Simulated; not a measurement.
# Li3Ta2H9: one candidate of a structure search, part 3 of 4

The task: take a trial cell of Li3Ta2H9 to zero force and stress.

DFT PBE, scalar-relativistic, plane waves, PAW.

## 4. Another rough relaxation

The end of the coarse run is made exact in the group found at a tolerance of 0.06 Å and reduced to its primitive cell.

Input file input.yaml:

```yaml
crystal:
  lattice:
    - [5.531673004, 0.0, 0.0]
    - [-2.765836502, 4.7905693469, 0.0]
    - [0.0, 0.0, 6.200531917]
  atoms:
    - { symbol: Li, position: [0.3333333333, 0.6666666667, 0.934087913] }
    - { symbol: Li, position: [0.6666666667, 0.3333333333, 0.065912087] }
    - { symbol: Li, position: [0.0, 0.0, 0.5] }
    - { symbol: Ta, position: [0.3333333333, 0.6666666667, 0.3845979539] }
    - { symbol: Ta, position: [0.6666666667, 0.3333333333, 0.6154020461] }
    - { symbol: H, position: [0.800534289, 0.6010685779, 0.8286866183] }
    - { symbol: H, position: [0.3989314221, 0.199465711, 0.8286866183] }
    - { symbol: H, position: [0.800534289, 0.199465711, 0.8286866183] }
    - { symbol: H, position: [0.199465711, 0.3989314221, 0.1713133817] }
    - { symbol: H, position: [0.6010685779, 0.800534289, 0.1713133817] }
    - { symbol: H, position: [0.199465711, 0.800534289, 0.1713133817] }
    - { symbol: H, position: [0.5, 0.0, 0.5] }
    - { symbol: H, position: [0.0, 0.5, 0.5] }
    - { symbol: H, position: [0.5, 0.5, 0.5] }
basis:
  ecutwfc: 420
kpoints:
  mp_grid: { grid: [6, 6, 4] }
hamiltonian:
  xc: pbe
scf:
  occupations: { method: gaussian, width: 0.1 }
  lower_state_search: "off"
output:
  forces: true
  stress: true
  eigenvalues: true
relax:
  adjacent_minimum: "off"
  f_tol: 0.04
  max_steps: 70
  cell: { stress_tol: 0.4 }
```

Run with:

```console
$ dft run input.yaml --threads 1 --pin off --max-ram 2560MiB --backend cpu --events-out ev --progress --plain --runs-dir out
```

Log:

```text
Warning: RAYON_NUM_THREADS=1 ignored (pool sized by the plan → 1); use --threads N
Engine: dft, aarch64-unknown-linux-gnu
Pseudopotentials: kind: paw
Pseudopotential: Li, paw, valence charge 3, recommended cutoff 420 eV (normal), Li.paw
Pseudopotential: Ta, paw, valence charge 13, recommended cutoff 420 eV (normal), Ta.paw
Pseudopotential: H, paw, valence charge 1, recommended cutoff 420 eV (normal), H.paw
Functional definition: PBE
  parameter kappa = 0.804
  parameter beta = 0.06672455060314922
  exchange = pbe_x(kappa = kappa, mu = beta*pi^2/3)
  correlation = pbe_c(beta = beta)
Crystal: 14 atoms, lattice volume = 164.313 Å³
Basis set: ecut = 420 eV, 3225 PW (Γ), exchange–correlation on 80×80×90 points (8 copies of the dense FFT grid, shifted against one another)
Bands: 36, of which v1, the nominal top of the filled ones, is band 22 counted from 1 (21 counted from 0)
Symmetry: 12 space group operations
Space group: P-3m1 (ITA 164), of the structure as read, at distance tolerance 5.5e-5 Å
k-points: 24 of 144
Non-local potential: Li, projectors of the file, l = 0: 3, l = 1: 2, l = 2: 1
Non-local potential: Ta, projectors of the file, l = 0: 3, l = 1: 2, l = 2: 2, l = 3: 1
Non-local potential: H, projectors of the file, l = 0: 2, l = 1: 1
PAW form: soft (Blöchl's): semilocal exchange-correlation on the pseudo side does not see the compensation charge
PAW one-centre angular grid: Li, 110 points (default); XC on 64 Gauss nodes
PAW one-centre angular grid: Ta, 590 points (default); XC on 64 Gauss nodes
PAW one-centre angular grid: H, 110 points (default); XC on 64 Gauss nodes
Initial density: superposition of atomic densities (neutral atoms: chi_scale 0, normalization atom), corrected by the library's trained network
Initial wavefunctions: pseudopotential atomic-orbital guess
Functional: x = pbe(κ = 0.804, μ = 0.2195149727645171), c = pbe(β = 0.06672455060314922)
SCF iter   1: F=—  HF=-20619.917564 eV  |F-HF|=—  |Δ(HF+E_count)|=         —  Δρ=5.15e-3  dr2=3.87e-2  ethr=1.77e-3  ⟨swp⟩=5.9  Hψ=3896  notcnv=0  defer=43
preconditioner: auto → LDOS  [metal: Δε(μ)=0.029 eV  Ē_g=7.697 eV  σ=0.100 eV  W_gap=0.16  n_scr=22 (ndim 8)  ℏωp=13.6 eV  f_vac=0.024  D(μ)=5.54/eV (n_scr^D=40)  β→1.0]
SCF iter   2: F=—  HF=-20619.913882 eV  |F-HF|=—  |Δ(HF+E_count)|=   3.68e-3  Δρ=1.59e-3  dr2=3.85e-3  ethr=8.80e-5  ⟨swp⟩=2.5  Hψ=1478  notcnv=0  defer=89
SCF iter   3: F=—  HF=-20619.913681 eV  |F-HF|=—  |Δ(HF+E_count)|=   2.01e-4  Δρ=5.99e-4  dr2=9.68e-4  ethr=8.75e-6  ⟨swp⟩=2.0  Hψ=1099  notcnv=0  defer=89
SCF iter   4: F=—  HF=-20619.913699 eV  |F-HF|=—  |Δ(HF+E_count)|=   1.80e-5  Δρ=2.82e-4  dr2=2.69e-4  ethr=2.20e-6  ⟨swp⟩=2.0  Hψ=1095  notcnv=0  defer=89
SCF iter   5: F=—  HF=-20619.913684 eV  |F-HF|=—  |Δ(HF+E_count)|=   1.49e-5  Δρ=8.93e-5  dr2=2.26e-5  ethr=6.12e-7  ⟨swp⟩=2.0  Hψ=941  notcnv=0  defer=89
SCF iter   6: F=—  HF=-20619.913714 eV  |F-HF|=—  |Δ(HF+E_count)|=   3.01e-5  Δρ=2.16e-5  dr2=1.49e-6  ethr=5.14e-8  ⟨swp⟩=2.0  Hψ=942  notcnv=0  defer=89
SCF iter   7: F=—  HF=-20619.913714 eV  |F-HF|=—  |Δ(HF+E_count)|=   1.12e-7  Δρ=6.61e-6  dr2=1.15e-7  ethr=3.38e-9  ⟨swp⟩=2.0  Hψ=934  notcnv=0  defer=89
SCF iter   8: F=-20619.913714 eV  HF=-20619.913714 eV  |F-HF|=3.52e-9  |Δ(HF+E_count)|=   7.92e-9  Δρ=2.18e-6  dr2=1.58e-8  ethr=2.27e-10  ⟨swp⟩=10.0  Hψ=4012  notcnv=0
SCF 1 converged in 8 iterations: F = -20619.913714 eV  dr2 = 1.58e-8
relax step   1: F+E_penalty+E_count = -20619.91371379 eV  Δ(F+E_penalty+E_count) = +0.000e0 eV  max|allowed force component| = 5.388e-2 eV/Å  Δτ_max = 0.0000 Å  P = -0.278 GPa  Ω = 164.313 Å³  (8 SCF iters, dr2 threshold 1.00e-7 eV, accepted)
Crystal: 14 atoms, lattice volume = 159.996 Å³
Basis set: ecut = 420 eV, 3099 PW (Γ), exchange–correlation on 80×80×90 points (8 copies of the dense FFT grid, shifted against one another)
Initial density: handed on by an earlier stage of this run
Initial wavefunctions: those handed on with the density
iter 1 solved again at ethr=1.51e-4 eV; its pass at ethr=3.10e-3 eV (dr2=6.63e-2 eV) is discarded
SCF iter   1: F=—  HF=-20619.928743 eV  |F-HF|=—  |Δ(HF+E_count)|=         —  Δρ=5.73e-3  dr2=6.65e-2  ethr=1.51e-4  ⟨swp⟩=1.9  Hψ=4314  notcnv=0
preconditioner: auto → LDOS  [metal: Δε(μ)=0.015 eV  Ē_g=7.772 eV  σ=0.100 eV  W_gap=0.08  n_scr=22 (ndim 8)  ℏωp=13.8 eV  f_vac=0.017  D(μ)=5.73/eV (n_scr^D=52)  β→1.0]
SCF iter   2: F=—  HF=-20619.913619 eV  |F-HF|=—  |Δ(HF+E_count)|=   1.51e-2  Δρ=1.78e-3  dr2=5.52e-3  ethr=1.51e-4  ⟨swp⟩=2.0  Hψ=1216  notcnv=0
SCF iter   3: F=—  HF=-20619.913312 eV  |F-HF|=—  |Δ(HF+E_count)|=   3.06e-4  Δρ=5.44e-4  dr2=8.80e-4  ethr=1.26e-5  ⟨swp⟩=2.0  Hψ=1248  notcnv=0
SCF iter   4: F=—  HF=-20619.913255 eV  |F-HF|=—  |Δ(HF+E_count)|=   5.73e-5  Δρ=2.50e-4  dr2=1.73e-4  ethr=2.00e-6  ⟨swp⟩=2.1  Hψ=1142  notcnv=0
SCF iter   5: F=—  HF=-20619.913272 eV  |F-HF|=—  |Δ(HF+E_count)|=   1.75e-5  Δρ=7.48e-5  dr2=1.11e-5  ethr=3.93e-7  ⟨swp⟩=2.5  Hψ=1233  notcnv=0
SCF iter   6: F=—  HF=-20619.913273 eV  |F-HF|=—  |Δ(HF+E_count)|=   1.11e-6  Δρ=1.60e-5  dr2=8.26e-7  ethr=2.53e-8  ⟨swp⟩=2.0  Hψ=1166  notcnv=0
SCF iter   7: F=-20619.913274 eV  HF=-20619.913273 eV  |F-HF|=9.42e-9  |Δ(HF+E_count)|=   5.31e-8  Δρ=5.60e-6  dr2=7.34e-8  ethr=4.12e-10  ⟨swp⟩=7.2  Hψ=3835  notcnv=0
SCF 2 converged in 7 iterations: F = -20619.913274 eV  dr2 = 7.34e-8
relax step   2: F+E_penalty+E_count = -20619.91327351 eV  Δ(F+E_penalty+E_count) = +4.403e-4 eV  max|allowed force component| = 1.037e-1 eV/Å  Δτ_max = 0.0893 Å  P = +0.123 GPa  Ω = 159.996 Å³  energy of the carried Pulay correction = +3.403e-3 eV  (7 SCF iters, dr2 threshold 1.81e-7 eV, rejected (line search))
Crystal: 14 atoms, lattice volume = 161.631 Å³
Basis set: ecut = 420 eV, 3123 PW (Γ), exchange–correlation on 80×80×90 points (8 copies of the dense FFT grid, shifted against one another)
iter 1 solved again at ethr=4.18e-5 eV; its pass at ethr=3.10e-3 eV (dr2=1.84e-2 eV) is discarded
SCF iter   1: F=—  HF=-20619.923986 eV  |F-HF|=—  |Δ(HF+E_count)|=         —  Δρ=3.04e-3  dr2=1.87e-2  ethr=4.18e-5  ⟨swp⟩=2.0  Hψ=3867  notcnv=0
preconditioner: auto → LDOS  [metal: Δε(μ)=0.008 eV  Ē_g=7.754 eV  σ=0.100 eV  W_gap=0.04  n_scr=22 (ndim 8)  ℏωp=13.7 eV  f_vac=0.022  D(μ)=5.38/eV (n_scr^D=40)  β→1.0]
SCF iter   2: F=—  HF=-20619.919970 eV  |F-HF|=—  |Δ(HF+E_count)|=   4.02e-3  Δρ=9.23e-4  dr2=1.84e-3  ethr=4.18e-5  ⟨swp⟩=2.0  Hψ=1114  notcnv=0
SCF iter   3: F=—  HF=-20619.919743 eV  |F-HF|=—  |Δ(HF+E_count)|=   2.28e-4  Δρ=2.46e-4  dr2=1.89e-4  ethr=4.17e-6  ⟨swp⟩=2.0  Hψ=1238  notcnv=0
SCF iter   4: F=—  HF=-20619.919734 eV  |F-HF|=—  |Δ(HF+E_count)|=   8.62e-6  Δρ=1.11e-4  dr2=3.39e-5  ethr=4.29e-7  ⟨swp⟩=2.1  Hψ=1144  notcnv=0
SCF iter   5: F=—  HF=-20619.919736 eV  |F-HF|=—  |Δ(HF+E_count)|=   1.82e-6  Δρ=3.77e-5  dr2=2.92e-6  ethr=7.71e-8  ⟨swp⟩=2.0  Hψ=1197  notcnv=0
SCF iter   6: F=—  HF=-20619.919760 eV  |F-HF|=—  |Δ(HF+E_count)|=   2.39e-5  Δρ=7.66e-6  dr2=1.90e-7  ethr=6.63e-9  ⟨swp⟩=2.0  Hψ=1237  notcnv=0
SCF iter   7: F=—  HF=-20619.919760 eV  |F-HF|=—  |Δ(HF+E_count)|=   2.99e-9  Δρ=2.83e-6  dr2=1.70e-8  ethr=4.32e-10  ⟨swp⟩=2.8  Hψ=1260  notcnv=0
SCF iter   8: F=-20619.919760 eV  HF=-20619.919760 eV  |F-HF|=7.89e-10  |Δ(HF+E_count)|=   4.98e-9  Δρ=8.72e-7  dr2=2.47e-9  ethr=2.04e-11  ⟨swp⟩=4.8  Hψ=2639  notcnv=0
SCF 3 converged in 8 iterations: F = -20619.919760 eV  dr2 = 2.47e-9
relax step   3: F+E_penalty+E_count = -20619.91975962 eV  Δ(F+E_penalty+E_count) = -6.046e-3 eV  max|allowed force component| = 8.571e-2 eV/Å  Δτ_max = 0.0353 Å  P = +0.238 GPa  Ω = 161.631 Å³  energy of the carried Pulay correction = +2.104e-3 eV  (8 SCF iters, accepted)
Crystal: 14 atoms, lattice volume = 161.731 Å³
iter 1 solved again at ethr=1.15e-6 eV; its pass at ethr=3.10e-3 eV (dr2=5.06e-4 eV) is discarded
SCF iter   1: F=—  HF=-20619.920501 eV  |F-HF|=—  |Δ(HF+E_count)|=         —  Δρ=4.53e-4  dr2=5.11e-4  ethr=1.15e-6  ⟨swp⟩=2.2  Hψ=2968  notcnv=0
preconditioner: auto → LDOS  [metal: Δε(μ)=0.009 eV  Ē_g=7.741 eV  σ=0.100 eV  W_gap=0.05  n_scr=22 (ndim 8)  ℏωp=13.7 eV  f_vac=0.021  D(μ)=5.47/eV (n_scr^D=40)  β→1.0]
SCF iter   2: F=—  HF=-20619.920379 eV  |F-HF|=—  |Δ(HF+E_count)|=   1.22e-4  Δρ=1.56e-4  dr2=5.21e-5  ethr=1.15e-6  ⟨swp⟩=2.0  Hψ=1104  notcnv=0
SCF iter   3: F=—  HF=-20619.920393 eV  |F-HF|=—  |Δ(HF+E_count)|=   1.42e-5  Δρ=4.89e-5  dr2=8.23e-6  ethr=1.18e-7  ⟨swp⟩=2.0  Hψ=1166  notcnv=0
SCF iter   4: F=—  HF=-20619.920393 eV  |F-HF|=—  |Δ(HF+E_count)|=   7.40e-7  Δρ=2.37e-5  dr2=1.59e-6  ethr=1.87e-8  ⟨swp⟩=2.3  Hψ=1153  notcnv=0
SCF iter   5: F=-20619.920392 eV  HF=-20619.920392 eV  |F-HF|=6.76e-8  |Δ(HF+E_count)|=   1.79e-7  Δρ=8.34e-6  dr2=1.48e-7  ethr=1.04e-9  ⟨swp⟩=6.9  Hψ=3777  notcnv=0
SCF 4 converged in 5 iterations: F = -20619.920392 eV  dr2 = 1.48e-7
relax step   4: F+E_penalty+E_count = -20619.92039233 eV  Δ(F+E_penalty+E_count) = -6.327e-4 eV  max|allowed force component| = 7.815e-3 eV/Å  Δτ_max = 0.0045 Å  P = +0.054 GPa  Ω = 161.731 Å³  energy of the carried Pulay correction = +2.024e-3 eV  (5 SCF iters, dr2 threshold 4.59e-7 eV, accepted)
Initial wavefunctions: pseudopotential atomic-orbital guess (no wavefunctions were taken with the density)
iter 1 solved again at ethr=1.16e-8 eV; its pass at ethr=3.10e-3 eV (dr2=5.12e-6 eV) is discarded
SCF iter   1: F=—  HF=-20619.918370 eV  |F-HF|=—  |Δ(HF+E_count)|=         —  Δρ=4.63e-5  dr2=5.40e-7  ethr=1.16e-8  ⟨swp⟩=4.0  Hψ=6463  notcnv=0
preconditioner: auto → LDOS  [metal: Δε(μ)=0.009 eV  Ē_g=7.743 eV  σ=0.100 eV  W_gap=0.05  n_scr=22 (ndim 8)  ℏωp=13.7 eV  f_vac=0.021  D(μ)=5.48/eV (n_scr^D=40)  β→1.0]
SCF iter   2: F=—  HF=-20619.918372 eV  |F-HF|=—  |Δ(HF+E_count)|=   2.10e-6  Δρ=5.75e-6  dr2=7.52e-8  ethr=1.23e-9  ⟨swp⟩=2.0  Hψ=1327  notcnv=0
SCF iter   3: F=—  HF=-20619.918372 eV  |F-HF|=—  |Δ(HF+E_count)|=   8.95e-9  Δρ=2.75e-6  dr2=1.50e-8  ethr=1.71e-10  ⟨swp⟩=2.0  Hψ=1279  notcnv=0
SCF iter   4: F=-20619.918372 eV  HF=-20619.918372 eV  |F-HF|=4.55e-10  |Δ(HF+E_count)|=   1.94e-9  Δρ=1.26e-6  dr2=2.94e-9  ethr=2.04e-11  ⟨swp⟩=6.2  Hψ=3091  notcnv=0
SCF 5 converged in 4 iterations: F = -20619.918372 eV  dr2 = 2.94e-9
relax step   5: F+E_penalty+E_count = -20619.91837161 eV  Δ(F+E_penalty+E_count) = +2.021e-3 eV  max|allowed force component| = 7.866e-3 eV/Å  Δτ_max = 0.0000 Å  P = +0.044 GPa  Ω = 161.731 Å³  stress off target by 9.76e-2 GPa  SCF on the basis re-selected at this cell (its energy is not comparable with the rows above)  (4 SCF iters)
basis re-selected at this cell: Δ(F+E_penalty+E_count) = +2.021e-3 eV, ΔP = -0.010 GPa vs the last step (what re-selecting the basis moved, of the pressure what is left beyond the Pulay correction that the steps carried, after the strain that the cell walked since its last selection, with what the two solves' SCF thresholds leave and, on support functions, any second-order correction that the steps lacked; it is no measure of the basis error at this ecutwfc). This SCF's stress stands 9.76e-2 GPa from its target on what of the cell is left free (relax.cell.stress_tol is 4.00e-1 GPa) and its largest allowed force component is 7.87e-3 eV/Å (relax.f_tol is 4.00e-2 eV/Å): within both
SCF converged after 4 iterations
Free energy (F): -20619.918372 eV
Harris-Foulkes:  -20619.918372 eV  (|F-HF|=4.55e-10)
Internal energy: -20619.890994 eV  (E = F + TS)
E sigma→0 (E₀):  -20619.904683 eV
Entropy (-TS):   -0.027378 eV (-1.956 meV/atom)
Fermi energy:    3.447063 eV
--- Per-component energies (eV) ---
  E_band       = -881.927132
  E_kinetic    = 916.055593
  E_local      = -3272.306439  (includes V_loc(G=0)·N_el)
  E_nonlocal   = -58.245756
  E_hartree    = 1176.301268
  E_xc         = -546.877106
  E_vxc        = -549.715187  (∫ρ·V_xc dr)
  E_paw        = -16861.069195  (= ΣΔE_a)
  E_vpaw       = -270.308962  (= ΣTr[D̂ρ^β])
  E_aug_tail   = -0.010811  (compensation charges beyond the density's cutoff)
  E_ewald      = -1973.738547
  E_smearing   = -0.027378  (= −TS)
  E_closure    = 0.000000  (closes the sum)
  Σ components = -20619.918372   (vs F -20619.918372, Δ=0.00e0)
--- Forces (eV/Å), atoms counted from 1 ---
  atom   1  Li     0.00000000    -0.00000000    -0.00657151
  atom   2  Li    -0.00000000     0.00000000     0.00657151
  atom   3  Li    -0.00000000    -0.00000000     0.00000000
  atom   4  Ta    -0.00000000     0.00000000    -0.00289632
  atom   5  Ta    -0.00000000    -0.00000000     0.00289632
  atom   6  H     -0.00000000     0.00786613    -0.00030607
  atom   7  H     -0.00681227    -0.00393307    -0.00030607
  atom   8  H      0.00681227    -0.00393307    -0.00030607
  atom   9  H      0.00000000    -0.00786613     0.00030607
  atom  10  H      0.00681227     0.00393307     0.00030607
  atom  11  H     -0.00681227     0.00393307     0.00030607
  atom  12  H      0.00000000     0.00000000    -0.00000000
  atom  13  H     -0.00000000    -0.00000000     0.00000000
  atom  14  H      0.00000000    -0.00000000     0.00000000
  max |Σ_I F_I| component: 8.67e-19 eV/Å
--- Stress (GPa, compression-positive) ---
        0.017854       0.000000      -0.000000
        0.000000       0.017854       0.000000
        0.000000       0.000000       0.097610
  P = ⅓ Tr σ = 0.0444 GPa (0.444 kbar)
--- Band table (eV; the first three rows and the last of 24) ---
  k-point 0: bands = ["-64.3436", "-64.3364", "-42.7545", "-42.4035", "-42.3999", "-30.9739", "-30.9739", "-30.8762", "-30.8673", "-30.8673", "-30.8388", "-4.2136", "-1.8737", "-1.8737", "-0.6510", "-0.4641", "0.8136", "0.8136", "1.5601", "1.5601", "2.7767", "2.7767", "2.8806", "5.4008", "5.6596", "5.6596", "7.6522", "7.6522", "7.8961", "8.0085", "8.8338", "8.8338", "9.1573", "9.4081", "9.4081", "9.9292"]
  k-point 1: bands = ["-64.3436", "-64.3364", "-42.7545", "-42.4035", "-42.3999", "-30.9739", "-30.9739", "-30.8760", "-30.8674", "-30.8674", "-30.8388", "-4.1277", "-1.8897", "-1.8897", "-1.4626", "0.3342", "0.8646", "0.8646", "1.5621", "1.5621", "2.7297", "2.7297", "2.8614", "5.5119", "5.6108", "5.6108", "7.6601", "7.6975", "7.6975", "7.8749", "9.1448", "9.1448", "9.4678", "9.4678", "9.5055", "9.6307"]
  k-point 2: bands = ["-64.3436", "-64.3364", "-42.7545", "-42.4035", "-42.3999", "-30.9739", "-30.9739", "-30.8759", "-30.8674", "-30.8674", "-30.8387", "-4.0266", "-1.9052", "-1.9052", "-1.8671", "0.7105", "0.9049", "0.9049", "1.5959", "1.5959", "2.6497", "2.6497", "2.8422", "5.5958", "5.5958", "5.6641", "7.3459", "7.7959", "7.7959", "7.8774", "9.0741", "9.0741", "9.2061", "9.8230", "9.8230", "10.1534"]
  k-point 23: bands = ["-64.3400", "-64.3400", "-42.7545", "-42.4017", "-42.4017", "-30.9817", "-30.9403", "-30.9403", "-30.8598", "-30.8379", "-30.8379", "-3.0528", "-3.0528", "-1.8004", "-0.2605", "-0.2031", "-0.2031", "0.7560", "0.7560", "1.0867", "3.2797", "3.4614", "3.4614", "4.7852", "5.0697", "5.0697", "6.6649", "7.9169", "7.9169", "9.4119", "9.6370", "9.6370", "9.8759", "10.0658", "10.0658", "11.3469"]
--- Relaxed structure (4 steps of the walk, 3 accepted, 1 SCFs on fresh bases) ---
  F+E_penalty+E_count = -20619.91837161 eV   max|allowed force component| = 7.866e-3 eV/Å   (the final SCF, on the basis selected at the relaxed cell)
  cell:  # Å, volume = 161.7309 Å³
    - [5.4971966285803004, -5.186903777061256e-34, 2.593451888530628e-34]
    - [-2.7485983142901502, 4.760711929948709, 8.405109237622427e-33]
    - [8.72111268963159e-34, 6.976890151705272e-33, 6.179877756284007]
  atoms:
    - { symbol: Li, position: [0.3333333333333333, 0.6666666666666667, 0.9277130886809666] }
    - { symbol: Li, position: [0.6666666666666667, 0.3333333333333333, 0.07228691131903343] }
    - { symbol: Li, position: [-3.0107615605809655e-20, -2.1015438609971687e-20, 0.5] }
    - { symbol: Ta, position: [0.3333333333333333, 0.6666666666666667, 0.3809177729356592] }
    - { symbol: Ta, position: [0.6666666666666667, 0.3333333333333333, 0.6190822270643409] }
    - { symbol: H, position: [0.8011616720888308, 0.6023233441776616, 0.8328284876124527] }
    - { symbol: H, position: [0.39767665582233835, 0.1988383279111692, 0.8328284876124527] }
    - { symbol: H, position: [0.8011616720888308, 0.1988383279111692, 0.8328284876124527] }
    - { symbol: H, position: [0.1988383279111692, 0.3976766558223384, 0.16717151238754727] }
    - { symbol: H, position: [0.6023233441776616, 0.8011616720888308, 0.16717151238754727] }
    - { symbol: H, position: [0.1988383279111692, 0.8011616720888308, 0.16717151238754727] }
    - { symbol: H, position: [0.5, -2.1015438609971684e-20, 0.5] }
    - { symbol: H, position: [-4.457017828578357e-34, 0.5, 0.5] }
    - { symbol: H, position: [0.5, 0.5, 0.5] }
```

Wall time 47 s (1 thread of Arm Neoverse V1, shared host); peak memory 0.47 GiB.

Relaxation path:

| step | E - E(step 1) (eV/cell) | largest force component (eV/Å) | pressure (GPa) | volume (Å³) |
| --- | --- | --- | --- | --- |
| 1 | 0.0000 | 0.0539 | -0.28 | 164.31 |
| 2 | 0.0004 | 0.1037 | 0.12 | 160.00 |
| 3 | -0.0060 | 0.0857 | 0.24 | 161.63 |
| 4 | -0.0067 | 0.0078 | 0.05 | 161.73 |
| 5 | -0.0047 | 0.0079 | 0.04 | 161.73 |

Step 1 is the start. Step 5 repeats the geometry before it on a plane-wave basis chosen anew for that cell, so its energy need not be comparable with the rows above. Step 2 was tried and not accepted.

|  | before | after | change |
| --- | --- | --- | --- |
| a (Å) | 5.532 | 5.497 | -0.6 % |
| b (Å) | 5.532 | 5.497 | -0.6 % |
| c (Å) | 6.201 | 6.180 | -0.3 % |
| volume (Å³/atom) | 11.74 | 11.55 | -1.6 % |
| shortest distance (Å) | 1.750 | 1.749 | 0.0 % |
| space group (0.01 Å) | P-3m1 | P-3m1 | same |

The run keeps the 12 symmetry operations of the start, so it could not have lowered the symmetry.

[end of part 3 of 4]
